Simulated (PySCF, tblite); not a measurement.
# C₇H₅F₃O: changes of charge, electronic excitations

Wanted: changes of charge, electronic excitations for C₇H₅F₃O (`FC(F)(F)Oc1ccccc1`).

Computed with tblite 0.8.0 and PySCF 2.14.0 and routines of our own; the level stands in each step. Atoms count from 0.

## 1. The system as given

16 atoms, charge 0, multiplicity 1; geometry from: start built from the parent or by distance geometry.

## 2. Geometry optimisation with GFN2-xTB

What the job is given:

```
{"job": {"kind": "relax", "xc": "GFN2-xTB", "basis": "xTB"}, "charge": 0, "multiplicity": 1}
F      2.181800    -0.726400     1.469200
C      2.576000     0.034000     0.366100
F      2.407500     1.354000     0.674800
F      3.886500    -0.244100     0.015000
O      1.744600    -0.386900    -0.692200
C      0.377700    -0.151100    -0.471300
C     -0.233100     1.039300    -0.817100
C     -1.585800     1.165800    -0.512300
C     -2.266700     0.097600     0.095000
C     -1.645700    -1.073800     0.437800
C     -0.303600    -1.189500     0.139100
H      0.277600     1.827800    -1.274100
H     -2.134800     2.071300    -0.754100
H     -3.317400     0.170200     0.321000
H     -2.188500    -1.855500     0.907200
H      0.208700    -2.114800     0.432000
```

On the command line:

```console
OMP_NUM_THREADS=1 python redox_run.py task.json out
```

One launch serves the whole session: the jobs run in the order shown.

The program printed:

```text
step      E/eV     max force
  0    -973.95959    2.901
  1    -974.33140    1.523
  2    -974.43143    1.478
  3    -974.46302    0.627
  4    -974.47873    0.203
  5    -974.48325    0.199
  6    -974.48670    0.185
  7    -974.48942    0.154
  8    -974.49101    0.092
  9    -974.49175    0.077
 10    -974.49231    0.079
 11    -974.49289    0.072
 12    -974.49341    0.056
 13    -974.49386    0.049
 14    -974.49427    0.055
 15    -974.49468    0.065
 16    -974.49509    0.057
 17    -974.49552    0.071
 18    -974.49601    0.067
 19    -974.49650    0.054
 20    -974.49689    0.052
 21    -974.49720    0.047
 22    -974.49754    0.059
 23    -974.49795    0.060
 24    -974.49837    0.050
 25    -974.49870    0.040
 26    -974.49894    0.042
 27    -974.49917    0.039
 28    -974.49940    0.045
 29    -974.49959    0.033
 30    -974.49974    0.032
 31    -974.49989    0.036
 32    -974.50003    0.036
 33    -974.50014    0.026
 34    -974.50024    0.022
 35    -974.50035    0.025
 36    -974.50047    0.030
 37    -974.50057    0.022
 38    -974.50062    0.014
 39    -974.50064    0.011
 40    -974.50066    0.014
 41    -974.50068    0.012
 42    -974.50070    0.006
```

Hardware: 1 thread of Arm Neoverse V1, shared host.

Step by step: (not every step is listed)

| step | energy from step 0 (eV) | largest force (eV/Å) |
| --- | --- | --- |
| 0 | 0.0000 | 2.9009 |
| 1 | -0.3718 | 1.5228 |
| 2 | -0.4718 | 1.4783 |
| 3 | -0.5034 | 0.6272 |
| 4 | -0.5191 | 0.2030 |
| 5 | -0.5237 | 0.1992 |
| 6 | -0.5271 | 0.1852 |
| 7 | -0.5298 | 0.1536 |
| 8 | -0.5314 | 0.0921 |
| 10 | -0.5327 | 0.0787 |
| 12 | -0.5338 | 0.0557 |
| 14 | -0.5347 | 0.0553 |
| 16 | -0.5355 | 0.0565 |
| 18 | -0.5364 | 0.0667 |
| 20 | -0.5373 | 0.0523 |
| 22 | -0.5379 | 0.0589 |
| 24 | -0.5388 | 0.0505 |
| 26 | -0.5393 | 0.0421 |
| 28 | -0.5398 | 0.0448 |
| 30 | -0.5401 | 0.0323 |
| 32 | -0.5404 | 0.0356 |
| 34 | -0.5406 | 0.0223 |
| 36 | -0.5409 | 0.0300 |
| 37 | -0.5410 | 0.0220 |
| 38 | -0.5410 | 0.0136 |
| 39 | -0.5410 | 0.0114 |
| 40 | -0.5411 | 0.0137 |
| 41 | -0.5411 | 0.0122 |
| 42 | -0.5411 | 0.0065 |

Close pairs (by a distance rule), those that changed most:

| bond | before (Å) | after (Å) | change (Å) |
| --- | --- | --- | --- |
| C1–O4 | 1.410 | 1.314 | -0.097 |
| C1–F3 | 1.385 | 1.328 | -0.057 |
| F0–C1 | 1.397 | 1.348 | -0.049 |
| C6–H11 | 1.045 | 1.079 | +0.034 |
| C7–C8 | 1.405 | 1.385 | -0.020 |
| C10–H15 | 1.097 | 1.079 | -0.019 |
| C1–F2 | 1.366 | 1.348 | -0.018 |
| C9–H14 | 1.061 | 1.079 | +0.018 |

The final coordinates are the input of the step that follows.

## 3. Infrared spectrum with GFN2-xTB

What the job is given:

```
{"job": {"kind": "ir", "xc": "GFN2-xTB", "basis": "xTB"}, "charge": 0, "multiplicity": 1}
F      2.381560    -0.685456     1.451247
C      2.568052     0.013718     0.314043
F      2.466054     1.306650     0.681521
F      3.829099    -0.182175    -0.053665
O      1.760806    -0.328106    -0.664245
C      0.374472    -0.171618    -0.392503
C     -0.251436     1.010039    -0.749164
C     -1.610204     1.142578    -0.517825
C     -2.322485     0.107383     0.064099
C     -1.680154    -1.067040     0.418504
C     -0.321906    -1.214348     0.193200
H      0.320559     1.805704    -1.199697
H     -2.110477     2.058609    -0.791418
H     -3.381189     0.216302     0.243519
H     -2.233731    -1.873513     0.873956
H      0.195783    -2.120837     0.464655
```

The program printed:

```text
mode    cm-1     km/mol
  1      10.1      0.04
  2      55.7      0.07
  3      84.8      0.58
  4     226.2      1.59
  5     295.3      1.73
  6     316.4      3.87
  7     376.2      0.00
  8     426.4      0.07
  9     449.4      3.22
 10     481.5      8.46
 11     556.4     16.72
 12     570.1     34.28
 13     598.3      7.17
 14     619.0     10.19
 15     664.5      8.59
 16     758.8     38.19
 17     815.0     21.33
 18     873.2      0.29
 19     884.1     36.39
 20     902.9      0.08
 21     926.8      0.26
 22     932.7      0.03
 23     987.9     18.68
 24    1002.6    369.13
 25    1073.7      0.30
 26    1105.8    406.89
 27    1109.3      0.26
 28    1167.9     31.47
 29    1178.7      0.13
 30    1198.6     58.38
 31    1222.9    798.91
 32    1267.2      0.84
 33    1317.9      0.66
 34    1436.5      0.26
 35    1458.3     34.15
 36    1589.7      8.10
 37    1596.0      2.92
 38    3090.7      0.78
 39    3096.5     10.19
 40    3103.4     28.98
 41    3110.4     21.29
 42    3111.8      1.45
ZPE 275.438  H(298)-E 302.345  G(298)-E 183.542 kJ/mol  S 398.47 J/(mol K)
```

Hardware: 1 thread of Arm Neoverse V1, shared host.

Which atoms move in the most intense modes:

| cm⁻¹ | km/mol | atoms |
| --- | --- | --- |
| 570 | 34.3 | O4 18 %, F0 16 %, F2 15 %, F3 11 % |
| 759 | 38.2 | H13 16 %, H12 13 %, H14 13 % |
| 884 | 36.4 | O4 26 %, F2 15 %, F0 14 %, F3 12 % |
| 1003 | 369.1 | C1 76 %, F2 11 %, F0 11 % |
| 1106 | 406.9 | C1 74 %, F3 18 % |
| 1199 | 58.4 | C5 28 %, H14 22 %, H12 22 % |
| 1223 | 798.9 | C1 66 %, O4 31 % |
| 1458 | 34.1 | C5 15 %, C6 13 %, C10 13 %, C7 12 % |

## 4. Geometry optimisation at PBE0-D3(BJ)/def2-SVP

Settings changed since step 3:

```diff
@@ -1,2 +1,2 @@
-{"job": {"kind": "ir", "xc": "GFN2-xTB", "basis": "xTB"}, "charge": 0, "multiplicity": 1}
+{"job": {"xc": "PBE0", "basis": "def2-SVP", "d3": "d3bj", "grid": 1, "kind": "geom"}, "charge": 0, "multiplicity": 1}
 F      2.381560    -0.685456     1.451247
```

The program printed:

```text
step   0  E = -643.37839424  max force = 0.032031
step   1  E = -643.38109974  max force = 0.014522
step   2  E = -643.38129123  max force = 0.005590
step   3  E = -643.38152396  max force = 0.004040
step   4  E = -643.38152752  max force = 0.002454
step   5  E = -643.38157569  max force = 0.000741
step   6  E = -643.38157128  max force = 0.001074
step   7  E = -643.38158832  max force = 0.000531
step   8  E = -643.38159397  max force = 0.000477
step   9  E = -643.38159891  max force = 0.000395
optimisation converged
```

It took 2.7 min on 1 thread of Arm Neoverse V1, shared host; peak memory 0.76 GiB.

The steps of the relaxation:

| step | energy from step 0 (eV) | largest force component (eV/Å) |
| --- | --- | --- |
| 0 | 0.0000 | 1.6471 |
| 1 | -0.0736 | 0.7468 |
| 2 | -0.0788 | 0.2874 |
| 3 | -0.0852 | 0.2077 |
| 4 | -0.0853 | 0.1262 |
| 5 | -0.0866 | 0.0381 |
| 6 | -0.0865 | 0.0552 |
| 7 | -0.0869 | 0.0273 |
| 8 | -0.0871 | 0.0245 |
| 9 | -0.0872 | 0.0203 |

Close pairs (by a distance rule), those that changed most:

| bond | before (Å) | after (Å) | change (Å) |
| --- | --- | --- | --- |
| O4–C5 | 1.421 | 1.389 | -0.033 |
| C1–O4 | 1.314 | 1.345 | +0.031 |
| C1–F2 | 1.348 | 1.333 | -0.015 |
| F0–C1 | 1.348 | 1.335 | -0.013 |
| C9–H14 | 1.079 | 1.092 | +0.013 |
| C7–H12 | 1.079 | 1.092 | +0.013 |
| C8–H13 | 1.079 | 1.092 | +0.013 |
| C6–H11 | 1.079 | 1.091 | +0.013 |

The final coordinates are the input of the step that follows.

| at the end point | value |
| --- | --- |
| point group (found at 0.08 Å tolerance) | C1 |
| rotational constants (GHz, main isotopes) | 2.733, 0.704, 0.633 |
| dipole moment (D) | 2.34 |

## 5. Harmonic vibrations (C₇H₅F₃O): PBE0-D3(BJ)/def2-SVP

What the job is given:

```
{"job": {"xc": "PBE0", "basis": "def2-SVP", "d3": "d3bj", "grid": 2, "kind": "hessian"}, "charge": 0, "multiplicity": 1}
F      2.477502    -0.772293     1.390689
C      2.599794     0.058450     0.353435
F      2.417896     1.294823     0.817799
F      3.825618    -0.039857    -0.121645
O      1.746128    -0.241070    -0.641735
C      0.386455    -0.136368    -0.379780
C     -0.277774     1.030644    -0.742320
C     -1.650246     1.122456    -0.522065
C     -2.342289     0.057601     0.053992
C     -1.661520    -1.106910     0.407348
C     -0.289000    -1.210872     0.190229
H      0.287073     1.848597    -1.192141
H     -2.181527     2.034550    -0.803009
H     -3.418115     0.134568     0.225743
H     -2.202009    -1.944394     0.854220
H      0.263506    -2.113862     0.453498
```

The program printed:

```text
coarse grid: 15048 points
cycle   1  E = -643.0945540401  dE =  2.094e+00  |g| = 1.032e+00  |ddm| = 4.960e+00
cycle   2  E = -642.9422404976  dE =  1.523e-01  |g| = 1.431e+00  |ddm| = 1.718e+00
cycle   3  E = -643.2864757652  dE = -3.442e-01  |g| = 8.091e-02  |ddm| = 1.005e+00
cycle   4  E = -643.2870249021  dE = -5.491e-04  |g| = 6.632e-02  |ddm| = 1.592e-01
cycle   5  E = -643.2881414193  dE = -1.117e-03  |g| = 1.222e-02  |ddm| = 7.884e-02
cycle   6  E = -643.2881778647  dE = -3.645e-05  |g| = 3.366e-03  |ddm| = 1.664e-02
cycle   7  E = -643.2881805795  dE = -2.715e-06  |g| = 6.857e-04  |ddm| = 3.565e-03
final grid: 151336 points
cycle   8  E = -643.3816384620  dE = -3.787e-05  |g| = 9.088e-03  |ddm| = 3.738e-02
cycle   9  E = -643.3816287806  dE =  9.681e-06  |g| = 1.175e-02  |ddm| = 1.850e-02
cycle  10  E = -643.3816558932  dE = -2.711e-05  |g| = 1.001e-03  |ddm| = 1.042e-02
cycle  11  E = -643.3816561032  dE = -2.100e-07  |g| = 2.841e-04  |ddm| = 1.237e-03
cycle  12  E = -643.3816561180  dE = -1.477e-08  |g| = 1.008e-04  |ddm| = 3.656e-04
cycle  13  E = -643.3816561204  dE = -2.397e-09  |g| = 3.263e-05  |ddm| = 1.336e-04
cycle  14  E = -643.3816561206  dE = -2.672e-10  |g| = 1.025e-05  |ddm| = 4.386e-05
cycle  15  E = -643.3816561207  dE = -2.115e-11  |g| = 1.218e-06  |ddm| = 1.079e-05
converged SCF energy = -643.3816561207

mode    cm-1
  1      24.0
  2      72.9
  3     100.5
  4     258.5
  5     329.1
  6     352.8
  7     427.1
  8     487.0
  9     497.2
 10     545.9
 11     617.5
 12     645.1
 13     652.6
 14     690.4
 15     716.6
 16     790.7
 17     848.4
 18     852.1
 19     942.5
 20     960.7
 21     999.6
 22    1022.9
 23    1025.9
 24    1054.0
 25    1096.7
 26    1170.1
 27    1173.4
 28    1247.7
 29    1280.1
 30    1294.9
 31    1319.2
 32    1346.7
 33    1401.5
 34    1495.8
 35    1540.8
 36    1683.7
 37    1690.4
 38    3211.2
 39    3220.8
 40    3230.9
 41    3241.4
 42    3243.7
ZPE 291.905  H(298)-E 317.007  G(298)-E 202.164 kJ/mol  S 385.19 J/(mol K)
```

Wall time 18 min (1 thread of Arm Neoverse V1, shared host); peak memory 2.8 GiB.

Zero-point energy 291.90 kJ/mol (xTB gave 275.44).

## 6. Single point (C7H5F3O): wB97X-D3(BJ)/ma-def2-SVP

Geometry: PBE0-D3(BJ)/def2-SVP.

Settings changed since step 5:

```diff
@@ -1,2 +1,2 @@
-{"job": {"xc": "PBE0", "basis": "def2-SVP", "d3": "d3bj", "grid": 2, "kind": "hessian"}, "charge": 0, "multiplicity": 1}
+{"job": {"kind": "sp", "xc": "wB97X", "basis": "ma-def2-SVP", "d3": "d3bj", "grid": 2}, "charge": 0, "multiplicity": 1}
 F      2.477502    -0.772293     1.390689
```

The program printed:

```text
coarse grid: 15048 points
cycle   1  E = -643.9007996266  dE =  2.602e+00  |g| = 1.057e+00  |ddm| = 1.061e+01
cycle   2  E = -643.9452653970  dE = -4.447e-02  |g| = 1.046e+00  |ddm| = 2.618e+00
cycle   3  E = -644.1180329052  dE = -1.728e-01  |g| = 6.280e-02  |ddm| = 1.387e+00
cycle   4  E = -644.1187887483  dE = -7.558e-04  |g| = 3.015e-02  |ddm| = 1.976e-01
cycle   5  E = -644.1189624813  dE = -1.737e-04  |g| = 8.802e-03  |ddm| = 7.296e-02
cycle   6  E = -644.1189786163  dE = -1.614e-05  |g| = 2.540e-03  |ddm| = 1.929e-02
cycle   7  E = -644.1189805886  dE = -1.972e-06  |g| = 5.962e-04  |ddm| = 6.382e-03
final grid: 151336 points
cycle   8  E = -644.2167071583  dE = -3.323e-05  |g| = 7.389e-03  |ddm| = 1.055e-01
cycle   9  E = -644.2167059420  dE =  1.216e-06  |g| = 8.047e-03  |ddm| = 1.672e-02
cycle  10  E = -644.2167165986  dE = -1.066e-05  |g| = 3.111e-04  |ddm| = 8.041e-03
cycle  11  E = -644.2167166229  dE = -2.438e-08  |g| = 1.541e-04  |ddm| = 8.932e-04
cycle  12  E = -644.2167166300  dE = -7.094e-09  |g| = 4.869e-05  |ddm| = 3.667e-04
converged SCF energy = -644.2167166300
```

It took 19 s on 1 thread of Arm Neoverse V1, shared host; peak memory 1 GiB.

## 7. Single point (C7H5F3O+ (doublet)): wB97X-D3(BJ)/ma-def2-SVP

Geometry: PBE0-D3(BJ)/def2-SVP, that of another charge or spin state.

Settings changed since step 6:

```diff
@@ -1,2 +1,2 @@
-{"job": {"kind": "sp", "xc": "wB97X", "basis": "ma-def2-SVP", "d3": "d3bj", "grid": 2}, "charge": 0, "multiplicity": 1}
+{"job": {"kind": "sp", "xc": "wB97X", "basis": "ma-def2-SVP", "d3": "d3bj", "grid": 2}, "charge": 1, "multiplicity": 2}
 F      2.477502    -0.772293     1.390689
```

The program printed:

```text
final grid: 151336 points
cycle   1  E = -643.8584992910  dE = -1.498e-09  |g| = 2.483e-05  |ddm| = 9.278e-05
converged SCF energy = -643.8584992910
```

Wall time 86 s (1 thread of Arm Neoverse V1, shared host); peak memory 1.4 GiB.

## 8. Geometry optimisation with GFN2-xTB

This step treats C7H5F3O+ (doublet), labelled `FC(F)(F)O[C]1C=CC=C[CH+]1` (the label fixes atoms and charge, not where charge and spin sit).

What the job is given:

```
{"job": {"kind": "relax", "xc": "GFN2-xTB", "basis": "xTB"}, "charge": 1, "multiplicity": 2}
F      2.493700    -0.778400     1.385400
C      2.589100     0.067100     0.330400
F      2.435300     1.287200     0.821000
F      3.823100    -0.025200    -0.142200
O      1.742900    -0.244900    -0.630400
C      0.375500    -0.138100    -0.388600
C     -0.277400     1.036500    -0.753300
C     -1.638800     1.131500    -0.517000
C     -2.333300     0.050800     0.052800
C     -1.670900    -1.109600     0.412700
C     -0.295900    -1.214800     0.183400
H      0.278600     1.841900    -1.192300
H     -2.192700     2.036900    -0.786400
H     -3.410700     0.132600     0.216900
H     -2.209500    -1.927500     0.854700
H      0.257100    -2.112000     0.474500
```

The program printed:

```text
step      E/eV     max force
  0    -959.60586    2.008
  1    -959.73085    0.492
  2    -959.73953    0.298
  3    -959.74686    0.284
  4    -959.75689    0.363
  5    -959.76700    0.501
  6    -959.77920    0.381
  7    -959.79478    0.278
  8    -959.79934    0.210
  9    -959.80421    0.164
 10    -959.80632    0.164
 11    -959.81084    0.176
 12    -959.81431    0.174
 13    -959.81832    0.192
 14    -959.82355    0.209
 15    -959.83132    0.259
 16    -959.83994    0.314
 17    -959.84842    0.239
 18    -959.85650    0.239
 19    -959.86342    0.241
 20    -959.86932    0.218
 21    -959.87358    0.172
 22    -959.87781    0.169
 23    -959.88368    0.207
 24    -959.89169    0.258
 25    -959.89907    0.241
 26    -959.90427    0.192
 27    -959.90825    0.151
 28    -959.91238    0.153
 29    -959.91813    0.151
 30    -959.92257    0.186
 31    -959.92725    0.201
 32    -959.93208    0.210
 33    -959.93642    0.208
 34    -959.93895    0.137
 35    -959.94068    0.103
 36    -959.94209    0.115
 37    -959.94451    0.116
 38    -959.94641    0.129
 39    -959.94905    0.162
 40    -959.95199    0.194
 41    -959.95571    0.201
 42    -959.95933    0.165
 43    -959.96216    0.108
 44    -959.96381    0.082
 45    -959.96506    0.095
 46    -959.96664    0.123
 47    -959.96872    0.158
 48    -959.97116    0.169
 49    -959.97385    0.165
 50    -959.97653    0.157
 51    -959.97976    0.161
 52    -959.98268    0.136
 53    -959.98560    0.121
 54    -959.98749    0.129
 55    -959.98956    0.145
 56    -959.99211    0.129
 57    -959.99511    0.109
 58    -959.99771    0.119
 59    -960.00005    0.119
 60    -960.00111    0.226
 61    -960.00382    0.127
 62    -960.00592    0.101
 63    -960.00899    0.122
 64    -960.01097    0.130
 65    -960.01387    0.142
 66    -960.01780    0.135
 67    -960.02184    0.152
 68    -960.02512    0.162
 69    -960.02804    0.172
 70    -960.03158    0.166
 71    -960.03467    0.188
 72    -960.03893    0.169
 73    -960.04319    0.139
 74    -960.04604    0.101
 75    -960.04722    0.110
 76    -960.04846    0.109
 77    -960.05015    0.085
 78    -960.05173    0.116
 79    -960.05340    0.129
 80    -960.05562    0.128
 81    -960.05824    0.128
 82    -960.06053    0.128
 83    -960.06224    0.133
 84    -960.06362    0.177
 85    -960.06583    0.182
 86    -960.06938    0.147
 87    -960.08047    0.162
 88    -960.08454    0.173
 89    -960.08987    0.161
 90    -960.08794    0.419
 91    -960.09476    0.119
 92    -960.09667    0.112
 93    -960.10049    0.105
 94    -960.10213    0.098
 95    -960.10503    0.101
 96    -960.10661    0.094
 97    -960.10773    0.123
 98    -960.10873    0.074
 99    -960.11004    0.081
100    -960.11117    0.083
101    -960.11223    0.076
102    -960.11383    0.083
103    -960.11588    0.107
104    -960.11847    0.116
105    -960.12076    0.094
106    -960.12258    0.085
107    -960.12401    0.071
108    -960.12491    0.065
109    -960.12585    0.060
110    -960.12661    0.065
111    -960.12709    0.035
112    -960.12734    0.041
113    -960.12744    0.018
114    -960.12749    0.011
115    -960.12751    0.007
```

Step by step: (not every step is listed)

| step | energy from step 0 (eV) | largest force (eV/Å) |
| --- | --- | --- |
| 0 | 0.0000 | 2.0078 |
| 1 | -0.1250 | 0.4923 |
| 2 | -0.1337 | 0.2978 |
| 3 | -0.1410 | 0.2837 |
| 4 | -0.1510 | 0.3633 |
| 5 | -0.1611 | 0.5010 |
| 6 | -0.1733 | 0.3807 |
| 7 | -0.1889 | 0.2780 |
| 8 | -0.1935 | 0.2095 |
| 18 | -0.2506 | 0.2392 |
| 28 | -0.3065 | 0.1534 |
| 38 | -0.3406 | 0.1290 |
| 48 | -0.3653 | 0.1692 |
| 58 | -0.3918 | 0.1191 |
| 68 | -0.4193 | 0.1620 |
| 78 | -0.4459 | 0.1157 |
| 88 | -0.4787 | 0.1727 |
| 98 | -0.5029 | 0.0740 |
| 108 | -0.5190 | 0.0649 |
| 110 | -0.5208 | 0.0650 |
| 111 | -0.5212 | 0.0350 |
| 112 | -0.5215 | 0.0414 |
| 113 | -0.5216 | 0.0185 |
| 114 | -0.5216 | 0.0110 |
| 115 | -0.5217 | 0.0070 |

Distances of close pairs at the start and the end, largest changes first:

| bond | before (Å) | after (Å) | change (Å) |
| --- | --- | --- | --- |
| O4–C5 | 1.393 | 1.325 | -0.068 |
| C1–O4 | 1.318 | 1.384 | +0.066 |
| C5–C6 | 1.392 | 1.436 | +0.043 |
| F0–C1 | 1.355 | 1.325 | -0.031 |
| C8–C9 | 1.384 | 1.414 | +0.030 |
| C5–C10 | 1.392 | 1.422 | +0.030 |
| C9–C10 | 1.398 | 1.371 | -0.027 |
| C1–F3 | 1.325 | 1.303 | -0.022 |

The end geometry stands in the next job.

## 9. Vibrational analysis with GFN2-xTB

What the job is given:

```
{"job": {"kind": "ir", "xc": "GFN2-xTB", "basis": "xTB"}, "charge": 1, "multiplicity": 2}
F      2.610534    -1.490819    -0.033312
C      2.678914    -0.210145     0.298481
F      2.556106    -0.123219     1.614676
F      3.825348     0.283716    -0.073811
O      1.684806     0.514015    -0.335473
C      0.391419     0.272347    -0.182583
C     -0.467711     1.139884    -0.937798
C     -1.825001     0.981957    -0.867361
C     -2.370317    -0.025316    -0.050186
C     -1.527976    -0.883593     0.693398
C     -0.164640    -0.746605     0.638647
H     -0.002993     1.900204    -1.548918
H     -2.479558     1.628392    -1.433481
H     -3.443696    -0.144436     0.014217
H     -1.966235    -1.654342     1.311144
H      0.467295    -1.408088     1.213795
```

The program printed:

```text
mode    cm-1     km/mol
  1      38.7      0.80
  2      66.5      0.26
  3     101.0      4.08
  4     126.4      2.01
  5     165.8      0.31
  6     302.8      5.91
  7     313.6      2.84
  8     319.3      0.05
  9     387.3      0.01
 10     467.7      5.48
 11     529.1     32.78
 12     534.8     10.55
 13     559.9      2.93
 14     563.5     14.33
 15     642.2     48.74
 16     658.4      2.29
 17     758.9     48.79
 18     800.7      6.15
 19     888.2     23.32
 20     888.9      6.19
 21     915.9      1.94
 22     923.6      1.22
 23     956.4      0.18
 24    1017.8    348.68
 25    1038.8    339.39
 26    1096.2     14.82
 27    1098.1    412.75
 28    1124.9      0.44
 29    1172.2     15.48
 30    1188.8    354.06
 31    1227.8     40.62
 32    1281.5     27.71
 33    1300.6     68.60
 34    1353.4     31.82
 35    1400.4    398.67
 36    1449.8     17.93
 37    1576.4      0.71
 38    3076.4     14.23
 39    3088.0      4.80
 40    3090.1     25.04
 41    3098.1     42.10
 42    3101.3     13.89
ZPE 267.305  H(298)-E 296.082  G(298)-E 172.818 kJ/mol  S 413.43 J/(mol K)
```

The strongest bands and the atoms that carry them (share of the mass-weighted mode):

| cm⁻¹ | km/mol | atoms |
| --- | --- | --- |
| 642 | 48.7 | F3 28 %, O4 24 %, C1 13 % |
| 759 | 48.8 | C5 23 %, C8 17 %, H13 17 %, H12 12 % |
| 1018 | 348.7 | C1 24 %, C8 18 %, C9 11 % |
| 1039 | 339.4 | C1 44 % |
| 1098 | 412.8 | C1 74 %, F0 13 %, F2 13 % |
| 1189 | 354.1 | C1 63 %, F3 20 % |
| 1301 | 68.6 | C5 23 %, H12 23 %, C7 13 %, O4 13 % |
| 1400 | 398.7 | C5 38 %, C7 12 % |

(Continued in part 2 of 2.)
